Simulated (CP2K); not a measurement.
# SiCl2F (SMILES F[Si](Cl)Cl) at USCS-MP2/ccGRB-D (core potential, ngrids 5)

Aim: the vertical ionisation energy of SiCl2F at USCS-MP2/ccGRB-D (core potential, ngrids 5), from 2 runs. 

The calculation is run with CP2K 2026.2.

4 further runs of the same task are left out: 1 that didn't finish, 3 set aside as unsound or not needed.

## (1) The structure to begin with

SiCl2F: 4 atoms, total charge 0, spin state doublet. As SMILES, `F[Si](Cl)Cl`. Geometry: relaxed at GFN2-xTB.

Bond lengths: F1–Si2 1.619 Å, Si2–Cl3 2.009 Å, Si2–Cl4 2.009 Å. Angles: F1–Si2–Cl3 104.6°, F1–Si2–Cl4 104.6°, Cl3–Si2–Cl4 115.3°.

## (2) The energy at USCS-MP2/ccGRB-D (core potential, ngrids 5)

molecule.xyz reads:

```xyz
4

F      1.188320    -0.376450     0.907180
Si     0.062910    -0.422220    -0.255610
Cl    -1.686390    -0.399210     0.731740
Cl     0.435160     1.197870    -1.383320
```

calc.inp reads:

```
&GLOBAL
  PROJECT calc
  RUN_TYPE ENERGY
  PRINT_LEVEL MEDIUM
&END GLOBAL
&FORCE_EVAL
  METHOD QUICKSTEP
  &DFT
    BASIS_SET_FILE_NAME BASIS_ccGRB_UZH
    POTENTIAL_FILE_NAME POTENTIAL_UZH
    CHARGE 0
    MULTIPLICITY 2
    LSD T
    &QS
      METHOD GAPW_XC
      EPS_DEFAULT 1.0E-10
    &END QS
    &MGRID
      CUTOFF 250
      REL_CUTOFF 50
      NGRIDS 5
    &END MGRID
    &POISSON
      PERIODIC NONE
      POISSON_SOLVER MULTIPOLE
    &END POISSON
    &SCF
      SCF_GUESS ATOMIC
      EPS_SCF 5.0E-07
      MAX_SCF 50
      &OT ON
        MINIMIZER DIIS
        PRECONDITIONER FULL_ALL
      &END OT
      &OUTER_SCF
        EPS_SCF 5.0E-07
        MAX_SCF 8
      &END OUTER_SCF
    &END SCF
    &XC
      &XC_FUNCTIONAL NONE
      &END XC_FUNCTIONAL
      &HF
        FRACTION 1
        &SCREENING
          EPS_SCHWARZ 1.0E-09
          SCREEN_ON_INITIAL_P F
        &END SCREENING
        &INTERACTION_POTENTIAL
          POTENTIAL_TYPE COULOMB
        &END INTERACTION_POTENTIAL
        &MEMORY
          MAX_MEMORY 1050
        &END MEMORY
      &END HF
      &WF_CORRELATION
        &MP2
          METHOD DIRECT_CANONICAL
        &END MP2
        SCALE_S 1.2
        SCALE_T 0.333333
        MEMORY 900
      &END WF_CORRELATION
    &END XC
    &PRINT
      &MOMENTS
        PERIODIC F
        REFERENCE COM
        MAX_MOMENT 1
      &END MOMENTS
      &MO_CUBES
        NLUMO 3
        NHOMO -1
        WRITE_CUBE F
      &END MO_CUBES
      &HIRSHFELD OFF
      &END HIRSHFELD
    &END PRINT
  &END DFT
  &SUBSYS
    &CELL
      ABC [angstrom] 9.9 8.6 9.3
      PERIODIC NONE
    &END CELL
    &TOPOLOGY
      COORD_FILE_NAME molecule.xyz
      COORD_FILE_FORMAT XYZ
      &CENTER_COORDINATES
      &END CENTER_COORDINATES
    &END TOPOLOGY
    &KIND F
      BASIS_SET ccGRB-D-q7
      POTENTIAL GTH-PBE0-q7
    &END KIND
    &KIND Si
      BASIS_SET ccGRB-D-q4
      POTENTIAL GTH-PBE0-q4
    &END KIND
    &KIND Cl
      BASIS_SET ccGRB-D-q7
      POTENTIAL GTH-PBE0-q7
    &END KIND
  &END SUBSYS
&END FORCE_EVAL
```

Started as:

```bash
$ OMP_NUM_THREADS=1 cp2k.psmp calc.inp > calc.out
```

The program printed:

```text
CP2K| version string:                                       CP2K version 2026.2
[...]
 GLOBAL| Method name                                                        CP2K
[...]
 GLOBAL| Run type                                                         ENERGY
[...]
 DFT| Spin unrestricted (spin-polarized) Kohn-Sham calculation               UKS
 DFT| Multiplicity                                                             2
[...]
 DFT| Charge                                                                   0
[...]
 QS| Method:                                                             GAPW_XC
[...]
 QS| Density cutoff [a.u.]:                                                125.0
[...]
 QS| Relative density cutoff [a.u.]:                                        25.0
[...]
                             - Atoms:                                          4
[...]
                             - Spherical basis functions:                     52
[...]
 Number of electrons:                                                         13
[...]
     1 OT DIIS     0.15E+00    0.7     0.05887624       -55.9555917505 -5.60E+01
[...]
    24 OT DIIS     0.15E+00    0.3     0.00000040       -57.2850222145 -2.60E-10
  *** SCF run converged in    24 steps ***
[...]
  Overlap energy of the core charge distribution:               0.00000001135198
  Self energy of the core charge distribution:               -142.65462820093828
  Core Hamiltonian energy:                                     36.08787248379555
  Hartree energy:                                              60.19060673688863
  Exchange-correlation energy:                                  0.00000000000000
  Hartree-Fock Exchange energy:                               -10.90887324560218
[...]
                     Mulliken Population Analysis
 #  Atom  Element  Kind  Atomic population (alpha,beta) Net charge  Spin moment
       1     F        1         3.687567     3.658920    -0.346487     0.028647
       2     Si       2         2.109500     1.287865     0.602635     0.821635
       3     Cl       3         3.601499     3.526481    -0.127980     0.075017
       4     Cl       3         3.601434     3.526733    -0.128167     0.074701
 # Total charge and spin       13.000000    12.000000    -0.000000     1.000000
[...]
  Dipole moment [Debye]
    X= -0.6256308E+00 Y= -0.8143869E+00 Z= -0.1249500E+01  Total=      1.6173710
[...]
 HOMO - LUMO gap [eV] :   13.651899
[...]
 ENERGY| Total FORCE_EVAL ( QS ) energy [hartree]            -57.769738170025533
[...]
```

Wall time 11 s (1 thread of Arm Neoverse V2, shared host); peak memory 0.41 GiB.

## (3) The singlet cation at the same level

molecule.xyz is that of step 2.

molecule.inp reads:

```
&GLOBAL
  PROJECT molecule
  RUN_TYPE ENERGY
  PRINT_LEVEL MEDIUM
&END GLOBAL

&FORCE_EVAL
  METHOD Quickstep
  &DFT
    BASIS_SET_FILE_NAME BASIS_ccGRB_UZH
    POTENTIAL_FILE_NAME POTENTIAL_UZH
    CHARGE 1
    MULTIPLICITY 1
    &QS
      METHOD GAPW_XC
      EPS_DEFAULT 1.0E-10
    &END QS
    &MGRID
      CUTOFF 250
      REL_CUTOFF 50
      NGRIDS 5
    &END MGRID
    &POISSON
      PERIODIC NONE
      POISSON_SOLVER MULTIPOLE
    &END POISSON
    &SCF
      SCF_GUESS ATOMIC
      EPS_SCF 5.0E-07
      MAX_SCF 30
      &OT ON
        MINIMIZER CG
        PRECONDITIONER FULL_SINGLE_INVERSE
      &END OT
      &OUTER_SCF
        EPS_SCF 5.0E-07
        MAX_SCF 10
      &END OUTER_SCF
    &END SCF
    &XC
      &XC_FUNCTIONAL NONE
      &END XC_FUNCTIONAL
      &HF
        FRACTION 1
        &SCREENING
          EPS_SCHWARZ 1.0E-09
          SCREEN_ON_INITIAL_P F
        &END SCREENING
        &INTERACTION_POTENTIAL
          POTENTIAL_TYPE COULOMB
        &END INTERACTION_POTENTIAL
        &MEMORY
          MAX_MEMORY 1050
        &END MEMORY
      &END HF
      &WF_CORRELATION
        &MP2
          METHOD DIRECT_CANONICAL
        &END MP2
        SCALE_S 1.2
        SCALE_T 0.333333
        MEMORY 900
      &END WF_CORRELATION
    &END XC
    &PRINT
      &MOMENTS
        PERIODIC F
        REFERENCE COM
        MAX_MOMENT 1
      &END MOMENTS
      &MO_CUBES
        NLUMO 1
        NHOMO -1
        WRITE_CUBE F
      &END MO_CUBES
      &HIRSHFELD OFF
      &END HIRSHFELD
    &END PRINT
  &END DFT
  &SUBSYS
    &CELL
      ABC [angstrom] 9.9 8.6 9.3
      PERIODIC NONE
    &END CELL
    &TOPOLOGY
      COORD_FILE_NAME molecule.xyz
      COORD_FILE_FORMAT XYZ
      &CENTER_COORDINATES
      &END CENTER_COORDINATES
    &END TOPOLOGY
    &KIND F
      BASIS_SET ccGRB-D-q7
      POTENTIAL GTH-PBE0-q7
    &END KIND
    &KIND Si
      BASIS_SET ccGRB-D-q4
      POTENTIAL GTH-PBE0-q4
    &END KIND
    &KIND Cl
      BASIS_SET ccGRB-D-q7
      POTENTIAL GTH-PBE0-q7
    &END KIND
  &END SUBSYS
&END FORCE_EVAL
```

Started as:

```bash
$ OMP_NUM_THREADS=1 cp2k.psmp -i molecule.inp > molecule.out 2>&1
```

The program printed:

```text
CP2K| version string:                                       CP2K version 2026.2
[...]
 GLOBAL| Method name                                                        CP2K
[...]
 GLOBAL| Run type                                                         ENERGY
[...]
 DFT| Spin restricted Kohn-Sham (RKS) calculation                            RKS
 DFT| Multiplicity                                                             1
[...]
 DFT| Charge                                                                   1
[...]
 QS| Method:                                                             GAPW_XC
[...]
 QS| Density cutoff [a.u.]:                                                125.0
[...]
 QS| Relative density cutoff [a.u.]:                                        25.0
[...]
                             - Atoms:                                          4
[...]
                             - Spherical basis functions:                     52
[...]
 Number of electrons:                                                         24
[...]
     1 OT CG       0.80E-01    0.6     0.25314421       -55.5147972518 -5.55E+01
[...]
    25 OT CG       0.12E+00    0.2     0.00000029       -56.9274179164 -1.35E-11
  *** SCF run converged in    25 steps ***
[...]
  Overlap energy of the core charge distribution:               0.00000001135198
  Self energy of the core charge distribution:               -142.65462820093828
  Core Hamiltonian energy:                                     35.46331814777917
  Hartree energy:                                              60.79563029259081
  Exchange-correlation energy:                                  0.00000000000000
  Hartree-Fock Exchange energy:                               -10.53173816723354
[...]
                     Mulliken Population Analysis
 #  Atom  Element  Kind  Atomic population                           Net charge
       1     F        1          7.220573                             -0.220573
       2     Si       2          3.096235                              0.903765
       3     Cl       3          6.838040                              0.161960
       4     Cl       3          6.845152                              0.154848
 # Total charge                             24.000000                  1.000000
[...]
  Dipole moment [Debye]
    X= -0.5296943E+00 Y= -0.2654443E+01 Z= -0.2481447E+01  Total=      3.6720874
[...]
 HOMO - LUMO gap [eV] :   10.613128
[...]
 ENERGY| Total FORCE_EVAL ( QS ) energy [hartree]            -57.428300404662451
[...]
```

Run time: 8.4 s. Hardware: 1 thread of Arm Neoverse V2, shared host; peak memory 0.38 GiB.

## (4) Results

At USCS-MP2/ccGRB-D (core potential, ngrids 5):

| quantity | value |
| --- | --- |
| doublet SiCl2F: total energy | -57.76974 Eh |
| doublet SiCl2F: dipole moment (of the density that the program reports) | 1.62 D |
| doublet SiCl2F: HOMO energy (Hartree–Fock orbitals) (highest over α and β) | -10.60 eV |
| doublet SiCl2F: LUMO energy (Hartree–Fock orbitals) (lowest over α and β) | 0.57 eV |
| doublet SiCl2F: correlation energy | -484.7 mEh |
| doublet SiCl2F: ⟨S²⟩ of the reference determinant | 0.754 |
| singlet cation: total energy | -57.42830 Eh |
| singlet cation: HOMO energy (Hartree–Fock orbitals) | -19.31 eV |
| singlet cation: LUMO energy (Hartree–Fock orbitals) | -8.70 eV |
| singlet cation: HOMO–LUMO gap (Hartree–Fock orbitals) | 10.61 eV |
| singlet cation: correlation energy | -500.9 mEh |
| vertical ionisation energy (to the singlet cation) | 9.291 eV |

The vertical ionisation energy comes to 9.29 eV (214 kcal/mol). 
